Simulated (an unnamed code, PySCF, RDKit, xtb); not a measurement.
# Which structure has the formula InGaBGeH3?, part 3 of 3

Given the formula InGaBGeH3 and nothing else, which arrangement of the atoms is the most stable in the gas at 298.15 K, and what are its properties?

xtb, the unnamed code and PySCF; isolated molecules.

## (18) The cation at the same geometry (PBE0/def2-TZVPD)

File input.yaml:

```yaml
crystal:
  periodic: [false, false, false]
  atoms:
    - {symbol: B, position_ang: [-0.897903, -0.225704, -1.832501]}
    - {symbol: Ga, position_ang: [0.339445, -0.388301, 0.143551]}
    - {symbol: Ge, position_ang: [-1.764481, -1.323166, -0.321999]}
    - {symbol: In, position_ang: [-2.796753, 0.765535, 1.222720]}
    - {symbol: H, position_ang: [-1.462211, -0.099145, -2.892311]}
    - {symbol: H, position_ang: [0.232548, 0.269872, -1.884160]}
    - {symbol: H, position_ang: [1.784112, 0.247670, 0.132107]}
basis:
  gaussian: {orbitals: def2-TZVPD}
total_charge: 1
magnetization: {spin_polarized: true, initial_magnetization: 1}
hamiltonian: {xc: pbe0}
```

The run is started by

```sh
$ dft run input.yaml --threads 2 --pin off --max-ram 4350MiB --events-out events.jsonl --progress --plain --runs-dir runs
```

Output, cut to the lines that bear on the results:

```text
Warning: RAYON_NUM_THREADS=2 ignored (pool sized by the plan → 2); use --threads N
Functional definition: PBE0
  name "PBE0"
[...]
1681 factors; their error is unknown
[...]
mean field -114773.22130906 eV, -4217.8380870244 hartree, gradient 2.5e-5 eV, S^2 0.758422; 4 other end points of the search recorded, 0 dependent functions left out
reference -114773.22135255 eV, -4217.8380886225 hartree; 46, 45 occupied and 182, 183 virtual orbitals, 1681 factors
Total energy: -114773.22135255 eV, -4217.8380886225 hartree
```

It took 40 s on 2 threads of Arm Neoverse V2, shared host; peak memory 1.2 GiB.

Difference from the parent: 7.23 eV.

## (19) The anion at the same geometry (PBE0/def2-TZVPD)

Edit input.yaml of step 18 so:

```diff
@@ -11,5 +11,11 @@
 basis:
-  gaussian: {orbitals: def2-TZVPD}
-total_charge: 1
-magnetization: {spin_polarized: true, initial_magnetization: 1}
-hamiltonian: {xc: pbe0}
+  gaussian:
+    orbitals: def2-TZVPD
+scf:
+  lower_state_search: "off"
+magnetization:
+  spin_polarized: true
+  initial_magnetization: 1
+total_charge: -1
+hamiltonian:
+  xc: pbe0
```

The run is started by

```sh
$ dft run input.yaml --threads 2 --pin off --max-ram 4350MiB --events-out events.jsonl --progress --plain --runs-dir runs
```

Output, cut to the lines that bear on the results:

```text
Warning: RAYON_NUM_THREADS=2 ignored (pool sized by the plan → 2); use --threads N
Functional definition: PBE0
  name "PBE0"
[...]
1681 factors; their error is unknown
[...]
mean field -114781.42432287 eV, -4218.1395422218 hartree, gradient 8.9e-6 eV, S^2 0.761521; 0 other end points of the search recorded, 0 dependent functions left out
reference -114781.42436431 eV, -4218.1395437446 hartree; 47, 46 occupied and 181, 182 virtual orbitals, 1681 factors
Total energy: -114781.42436431 eV, -4218.1395437446 hartree
Checks for a lower state left out: stability, starts, cluster_reference, orbital_swaps, neighbouring_geometries, increment
```

Run time: 24 s. Hardware: 2 threads of Arm Neoverse V2, shared host; peak memory 1 GiB.

Parent less the species with the added electron: 0.97 eV.

## (20) The triplet at the same geometry (PBE0/def2-TZVPD)

Edit input.yaml of step 19 so:

```diff
@@ -11,11 +11,4 @@
 basis:
-  gaussian:
-    orbitals: def2-TZVPD
-scf:
-  lower_state_search: "off"
-magnetization:
-  spin_polarized: true
-  initial_magnetization: 1
-total_charge: -1
-hamiltonian:
-  xc: pbe0
+  gaussian: {orbitals: def2-TZVPD}
+magnetization: {spin_polarized: true, initial_magnetization: 2}
+hamiltonian: {xc: pbe0}
```

The run is started by

```sh
$ dft run input.yaml --threads 2 --pin off --max-ram 4350MiB --events-out events.jsonl --progress --plain --runs-dir runs
```

Output, cut to the lines that bear on the results:

```text
Warning: RAYON_NUM_THREADS=2 ignored (pool sized by the plan → 2); use --threads N
Functional definition: PBE0
  name "PBE0"
[...]
1681 factors; their error is unknown
[...]
mean field -114778.73455844 eV, -4218.0406952022 hartree, gradient 5.6e-6 eV, S^2 2.011108; 7 other end points of the search recorded, 0 dependent functions left out
reference -114778.73460441 eV, -4218.0406968914 hartree; 47, 45 occupied and 181, 183 virtual orbitals, 1681 factors
Total energy: -114778.73460441 eV, -4218.0406968914 hartree
```

Wall time 67 s (2 threads of Arm Neoverse V2, shared host); peak memory 1.3 GiB.

It lies 1.72 eV above the singlet.

## (21) Summary of results

This closing draws on all 3 parts.

```
                                                        quantity                                                                               value
                                          lowest structure found                                                 [In][Ge]1[BH2][GaH]1 ‡, singlet, C1
                                                   next finalist                           [In][GeH]1[BH2][Ga]1 ‡, singlet, 0.0 kcal/mol higher in G
                       share at equilibrium, among the finalists                                                                              51.0 %
                                                          funnel  27 starts, 21 minima at GFN2-xTB, 7 screening runs, 3 rescued, 5 relaxed, 4 ranked
harmonic wavenumbers, lowest and highest (B3LYP-D3(BJ)/def2-SVP)                                                                    28 and 2597 cm⁻¹
                             rotational constants, same geometry                                                      0.07659, 0.02551, 0.02111 cm⁻¹
                                 dipole moment (PBE0/def2-TZVPD)                                                                              2.87 D
                                   HOMO energy (PBE0/def2-TZVPD)                                                                            -5.65 eV
                                   LUMO energy (PBE0/def2-TZVPD)                                                                            -2.34 eV
                                 HOMO–LUMO gap (PBE0/def2-TZVPD)                                                                             3.31 eV
                      lowest excitation (TD-CAM-B3LYP/def2-SVPD)                                                                 2.23 eV (f = 0.002)
                    strongest of the states computed, same level                                                                 3.92 eV (f = 0.059)
             lowest triplet excitation, same level, Tamm-Dancoff                                                                             1.70 eV
                                      vertical ionisation energy                                                                             7.23 eV
                                      vertical electron affinity                                                                             0.97 eV
                                   vertical triplet less singlet                                                                            +1.72 eV
```

What this shows: `[In][Ge]1[BH2][GaH]1` ‡ comes out lowest. Its margin of 0.0 kcal/mol is inside the likely error of CCSD(T)/def2-SVP + MP2/def2-TZVPP - MP2/def2-SVP with harmonic terms (about 1.5 kcal/mol), so the order of the first two is not settled. HF/def2-SVP and MP2/def2-SVP already put its bonding pattern lowest among the structures in one piece; B3LYP-D3(BJ)/def2-SVP favours the singlet [In][GeH]1[BH2][Ga]1 ‡. Spin-orbit coupling, which matters for elements this heavy, is left out. One minimum inside the window was never screened. Lowest found is not proven lowest: the search is finite, and each finalist counts with one conformer. Patterns outside the rules of the enumeration were met only by chance.

‡ marks the bonded skeleton alone, with all bonds drawn single: no Lewis structure was assigned that passes a check against the bond lengths.
